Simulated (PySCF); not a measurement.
**CuOH (SMILES [Cu]O): levels of theory compared**

Aim: a comparison of 6 runs (BHLYP/cc-pVTZ, BLYP/cc-pVTZ, PBE0/cc-pVTZ, SVWN5/cc-pVTZ, TPSS/cc-pVTZ, r2SCAN/cc-pVTZ) of CuOH. 

Program for the calculation: PySCF 2.14.0.

1 further run of the same task is left out (set aside as unsound or not needed).

**1. The system as given**

CuOH: 3 atoms, total charge 0, spin state singlet. As SMILES, `[Cu]O`. The shape is that of a PBE0-D4/def2-TZVP optimisation.

Bond lengths: Cu1–O2 1.785 Å, O2–H3 0.962 Å. Angles: Cu1–O2–H3 109.0°.

**2. The energy at BHLYP/cc-pVTZ (run 1)**

run.py reads:

```python
from pyscf import gto, dft

molecule = gto.Mole()
molecule.atom = '''
Cu      -1.152790       0.285260      -0.596950
O        0.412870       0.307820       0.260030
H        0.739920      -0.593080       0.336920
'''
molecule.charge = 0
molecule.verbose = 3
molecule.basis = 'cc-pvtz'
molecule.max_memory = 1860
molecule.build()

myscf = dft.RKS(molecule, xc='bhandhlyp')
myscf.grids.level = 5
myscf.conv_tol = 1e-10
myscf.kernel()
if not myscf.converged:
    myscf = myscf.newton().run(myscf.mo_coeff, myscf.mo_occ)

e_final = myscf.e_tot
print('E(%s) = %.9f' % ('BHLYP', e_final))
```

Command:

```console
$ OMP_NUM_THREADS=1 python run.py
```

Output:

```text
converged SCF energy = -1716.29961420037
E(BHLYP) = -1716.299614200
```

It took 33 s on 1 thread of Intel Xeon at 2.50GHz (Skylake/Cascade Lake), shared host; peak memory 0.58 GiB.

**3. A single-point energy at BLYP/cc-pVTZ (run 2)**

mol.xyz reads:

```xyz
3
CuHO
Cu    -1.152790     0.285260    -0.596950
O      0.412870     0.307820     0.260030
H      0.739920    -0.593080     0.336920
```

job.py reads:

```python
# [Cu]O
from pyscf import gto, dft

mol = gto.M(
    atom='mol.xyz',
    basis='cc-pvtz',
    max_memory=1860,
    verbose=3,
    charge=0,
)

mf = dft.RKS(mol, xc='blyp')
mf.conv_tol = 1e-10
mf.grids.level = 5
mf.kernel()
if not mf.converged:
    mf = mf.newton().run(mf.mo_coeff, mf.mo_occ)

e_final = mf.e_tot
print('E = %.10f Eh' % e_final)
```

Command:

```console
$ OMP_NUM_THREADS=1 python job.py
```

Output:

```text
converged SCF energy = -1716.50523860953
E = -1716.5052386095 Eh
```

It took 43 s on 1 thread of Intel Xeon at 2.50GHz (Skylake/Cascade Lake), shared host; peak memory 0.57 GiB.

Runs 3 to 4 aren't shown in full; the table further down has their settings and results.

**4. The energy at TPSS/cc-pVTZ (run 5)**

input.xyz reads:

```xyz
3
CuHO
Cu    -1.152790     0.285260    -0.596950
O      0.412870     0.307820     0.260030
H      0.739920    -0.593080     0.336920
```

calc.py reads:

```python
# [Cu]O
from pyscf import gto, dft

mol = gto.Mole()
mol.atom = 'input.xyz'
mol.max_memory = 1860
mol.verbose = 4
mol.basis = 'cc-pvtz'
mol.build()

ks = dft.RKS(mol)
ks.xc = 'tpss'
ks.grids.level = 5
ks.conv_tol = 1e-10
ks.kernel()
if not ks.converged:
    ks = ks.newton().run(ks.mo_coeff, ks.mo_occ)

e_final = ks.e_tot
print('E = %.10f Eh' % e_final)
```

Command:

```console
$ OMP_NUM_THREADS=1 python calc.py
```

Output:

```text
PySCF version 2.14.0

[INPUT] num. atoms = 3
[INPUT] num. electrons = 38
[INPUT] charge = 0
[INPUT] spin (= nelec alpha-beta = 2S) = 0
[INPUT] symmetry False subgroup None
[INPUT] Mole.unit = angstrom
[INPUT] Symbol           X                Y                Z      unit          X                Y                Z       unit  Magmom
[INPUT]  1 Cu    -1.152790000000   0.285260000000  -0.596950000000 AA   -2.178457379137   0.539063274293  -1.128072010059 Bohr   0.0
[INPUT]  2 O      0.412870000000   0.307820000000   0.260030000000 AA    0.780211225049   0.581695495664   0.491385484171 Bohr   0.0
[INPUT]  3 H      0.739920000000  -0.593080000000   0.336920000000 AA    1.398246154088  -1.120758769957   0.636686525888 Bohr   0.0

nuclear repulsion = 79.8942252942356
number of shells = 24
number of NR pGTOs = 189
number of NR cGTOs = 112
basis = cc-pvtz
ecp = {}

[... 33 lines left out ...]
WARN: HOMO 0.00257939198423671 == LUMO 0.00327857333173373
[... 32 lines left out ...]
converged SCF energy = -1716.44839997073
E = -1716.4483999707 Eh
```

Wall time 61 s (1 thread of Intel Xeon at 2.50GHz (Skylake/Cascade Lake), shared host); peak memory 0.63 GiB.

**5. The energy at r2SCAN/cc-pVTZ (run 6)**

run.py reads:

```python
from pyscf import gto, dft

mol = gto.M(
    atom='''
Cu    -1.152790     0.285260    -0.596950
O      0.412870     0.307820     0.260030
H      0.739920    -0.593080     0.336920
''',
    basis='cc-pvtz',
    verbose=4,
    max_memory=1860,
)

mf = dft.RKS(mol, xc='r2scan')
mf.grids.level = 5
mf.conv_tol = 1e-10
mf.kernel()
if not mf.converged:
    mf = mf.newton().run(mf.mo_coeff, mf.mo_occ)

energy = mf.e_tot
print('E = %.10f Eh' % energy)
```

Command:

```console
$ OMP_NUM_THREADS=1 python run.py
```

Output:

```text
PySCF version 2.14.0

[INPUT] num. atoms = 3
[INPUT] num. electrons = 38
[INPUT] charge = 0
[INPUT] spin (= nelec alpha-beta = 2S) = 0
[INPUT] symmetry False subgroup None
[INPUT] Mole.unit = angstrom
[INPUT] Symbol           X                Y                Z      unit          X                Y                Z       unit  Magmom
[INPUT]  1 Cu    -1.152790000000   0.285260000000  -0.596950000000 AA   -2.178457379137   0.539063274293  -1.128072010059 Bohr   0.0
[INPUT]  2 O      0.412870000000   0.307820000000   0.260030000000 AA    0.780211225049   0.581695495664   0.491385484171 Bohr   0.0
[INPUT]  3 H      0.739920000000  -0.593080000000   0.336920000000 AA    1.398246154088  -1.120758769957   0.636686525888 Bohr   0.0

nuclear repulsion = 79.8942252942356
number of shells = 24
number of NR pGTOs = 189
number of NR cGTOs = 112
basis = cc-pvtz
ecp = {}

[... 64 lines left out ...]
converged SCF energy = -1716.35206889821
E = -1716.3520688982 Eh
```

Run time: 56 s. Hardware: 1 thread of Intel Xeon at 2.50GHz (Skylake/Cascade Lake), shared host; peak memory 0.63 GiB.

**6. All runs side by side**

```tsv
run	level	energy (Eh)	dipole moment (D)	HOMO energy (eV)	LUMO energy (eV)	wall time
1	BHLYP/cc-pVTZ	-1716.299614	4.42	-8.11	-1.80	33 s
2	BLYP/cc-pVTZ	-1716.505239	2.94	-5.13	-3.57	43 s
3	PBE0/cc-pVTZ	-1716.076409	3.84	-6.64	-2.49	38 s
4	SVWN5/cc-pVTZ	-1713.124861	3.07	-5.35	-3.71	31 s
5	TPSS/cc-pVTZ	-1716.448400	3.22	-5.09	-3.26	61 s
6	r2SCAN/cc-pVTZ	-1716.352069	3.38	-5.29	-3.21	56 s
```

**7. Summary of results**

| quantity | value |
| --- | --- |
| run 6: total energy | -1716.35207 Eh |
| run 6: dipole moment | 3.38 D |
| run 6: HOMO energy | -5.29 eV |
| run 6: LUMO energy | -3.21 eV |
| run 6: HOMO–LUMO gap | 2.07 eV |

**Reading.** The dipole moment (its size) runs from 2.94 D (BLYP/cc-pVTZ) to 4.42 D (BHLYP/cc-pVTZ). The HOMO–LUMO gap runs from 1.56 eV (BLYP/cc-pVTZ) to 6.32 eV (BHLYP/cc-pVTZ). Totals of different functionals can't be ranked against each other. All runs together took 4.4 min, the longest 61 s.
